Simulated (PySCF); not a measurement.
# GaHClOF (SMILES [OH][Ga]([F])[Cl]) at 4 levels

Aim: a comparison of 4 runs (B3LYP/6-31G*, M06-L/def2-SVPD, revPBE/def2-SVPD, wB97X/def2-SVPD) of GaHClOF. The job is set up through a Python script.

Program for the calculation: PySCF 2.14.0.

1 further run of the same task is left out (set aside as unsound or not needed).

### 1 The system as given

The species is GaHClOF (5 atoms), meant as a singlet with charge 0. As SMILES, `[OH][Ga]([F])[Cl]`. One bond was lengthened or shortened from a relaxed shape.

Bond lengths: O1–Ga2 1.761 Å, Ga2–F3 1.733 Å, Ga2–Cl4 2.115 Å, O1–H5 1.105 Å. Angles: O1–Ga2–F3 117.4°, O1–Ga2–Cl4 124.1°, F3–Ga2–Cl4 118.5°, Ga2–O1–H5 113.2°.

### 2 The energy at B3LYP/6-31G(d) (spherical functions) (run 1)

The input, input.py:

```python
from pyscf import gto, dft

mol = gto.M(
    atom=[
    ('O', (-0.445812, -1.226626, 0.428133)),
    ('Ga', (-0.009712, 0.180274, -0.536467)),
    ('F', (-0.376212, 0.129974, -2.229067)),
    ('Cl', (0.925888, 1.909374, 0.243033)),
    ('H', (-0.182000, -1.121400, 1.495800)),
],
    verbose=3,
    basis='6-31g*',
    spin=0,
    max_memory=1860,
)

mf = dft.RKS(mol, xc='b3lyp')
mf.grids.level = 5
mf.conv_tol = 1e-10
mf.kernel()
if not mf.converged:
    mf = mf.newton().run(mf.mo_coeff, mf.mo_occ)

e_final = mf.e_tot
print('E = %.10f Eh' % e_final)
```

Command:

```
OMP_NUM_THREADS=1 python input.py
```

What it wrote:

```text
converged SCF energy = -2560.57872432569
E = -2560.5787243257 Eh
```

It took 15 s on 1 thread of Arm Neoverse V2, shared host; peak memory 0.42 GiB.

### 3 The energy at M06-L/def2-SVPD (run 2)

The input, calc.py:

```python
from pyscf import gto, dft

mol = gto.Mole()
mol.atom = '''
O   -0.445812  -1.226626   0.428133
Ga  -0.009712   0.180274  -0.536467
F   -0.376212   0.129974  -2.229067
Cl   0.925888   1.909374   0.243033
H   -0.182000  -1.121400   1.495800
'''
mol.basis = 'def2-svpd'
mol.max_memory = 1860
mol.verbose = 3
mol.spin = 0
mol.build()

mf = dft.RKS(mol)
mf.xc = 'm06-l'
mf.conv_tol = 1e-10
mf.grids.level = 5
mf.kernel()
if not mf.converged:
    mf = mf.newton().run(mf.mo_coeff, mf.mo_occ)

e_final = mf.e_tot
print(f'total energy: {e_final:.8f} hartree')
```

Command:

```
OMP_NUM_THREADS=1 python calc.py
```

What it wrote:

```text
converged SCF energy = -2560.2547215075
total energy: -2560.25472151 hartree
```

It took 47 s on 1 thread of Arm Neoverse V2, shared host; peak memory 0.68 GiB.

### 4 A single-point energy at revPBE/def2-SVPD (run 3)

The input, geometry.xyz:

```xyz
5
ClFGaHO
O     -0.445812    -1.226626     0.428133
Ga    -0.009712     0.180274    -0.536467
F     -0.376212     0.129974    -2.229067
Cl     0.925888     1.909374     0.243033
H     -0.182000    -1.121400     1.495800
```

The input, run.py:

```python
from pyscf import gto, dft

mol = gto.M(
    atom='geometry.xyz',
    charge=0,
    max_memory=1860,
    basis='def2-svpd',
    verbose=4,
)

mf = dft.RKS(mol, xc='revpbe')
mf.conv_tol = 1e-10
mf.grids.level = 5
mf.kernel()
if not mf.converged:
    mf = mf.newton().run(mf.mo_coeff, mf.mo_occ)

energy = mf.e_tot
print('E(%s) = %.9f' % ('REVPBE', energy))
```

Command:

```
OMP_NUM_THREADS=1 python run.py
```

What it wrote:

```text
PySCF version 2.14.0

[... 81 lines left out ...]
converged SCF energy = -2560.04685075828
E(REVPBE) = -2560.046850758
```

Wall time 24 s (1 thread of Arm Neoverse V2, shared host); peak memory 0.67 GiB.

### 5 A single-point energy at wB97X/def2-SVPD (run 4)

The input, input.py:

```python
from pyscf import gto, dft

molecule = gto.M(
    atom='''
O     -0.842463    -2.317987     0.809054
Ga    -0.018353     0.340668    -1.013776
F     -0.710938     0.245615    -4.212326
Cl     1.749675     3.608194     0.459266
H     -0.343930    -2.119139     2.826652
''',
    verbose=3,
    basis='def2-svpd',
    spin=0,
    unit='bohr',
    max_memory=1860,
)

mf = dft.RKS(molecule, xc='wb97x')
mf.grids.level = 5
mf.conv_tol = 1e-10
mf.kernel()
if not mf.converged:
    mf = mf.newton().run(mf.mo_coeff, mf.mo_occ)

energy = mf.e_tot
print(f'total energy: {energy:.8f} hartree')
```

Command:

```
OMP_NUM_THREADS=1 python input.py
```

What it wrote:

```text
converged SCF energy = -2560.33551681046
total energy: -2560.33551681 hartree
```

Run time: 38 s. Hardware: 1 thread of Arm Neoverse V2, shared host; peak memory 0.67 GiB.

### 6 The series

| run | level | energy (Eh) | dipole moment (D) | HOMO energy (eV) | LUMO energy (eV) | wall time |
| --- | --- | --- | --- | --- | --- | --- |
| 1 | B3LYP/6-31G* (spherical functions) | -2560.578724 | 2.35 | -9.11 | -2.10 | 15 s |
| 2 | M06-L/def2-SVPD | -2560.254722 | 2.37 | -8.33 | -2.39 | 47 s |
| 3 | revPBE/def2-SVPD | -2560.046851 | 2.31 | -8.07 | -2.83 | 24 s |
| 4 | wB97X/def2-SVPD | -2560.335517 | 2.44 | -12.22 | 0.01 | 38 s |

### 7 Summary of results

```
            quantity           value
 run 4: total energy  -2560.33552 Eh
run 4: dipole moment          2.44 D
  run 4: HOMO energy       -12.22 eV
  run 4: LUMO energy         0.01 eV
run 4: HOMO–LUMO gap        12.23 eV
```

In words: The dipole moment (its size) runs from 2.31 D (revPBE/def2-SVPD) to 2.44 D (wB97X/def2-SVPD). The HOMO–LUMO gap runs from 5.24 eV (revPBE/def2-SVPD) to 12.23 eV (wB97X/def2-SVPD). Totals of different functionals can't be ranked against each other. All runs together took 2.1 min, the longest 47 s.
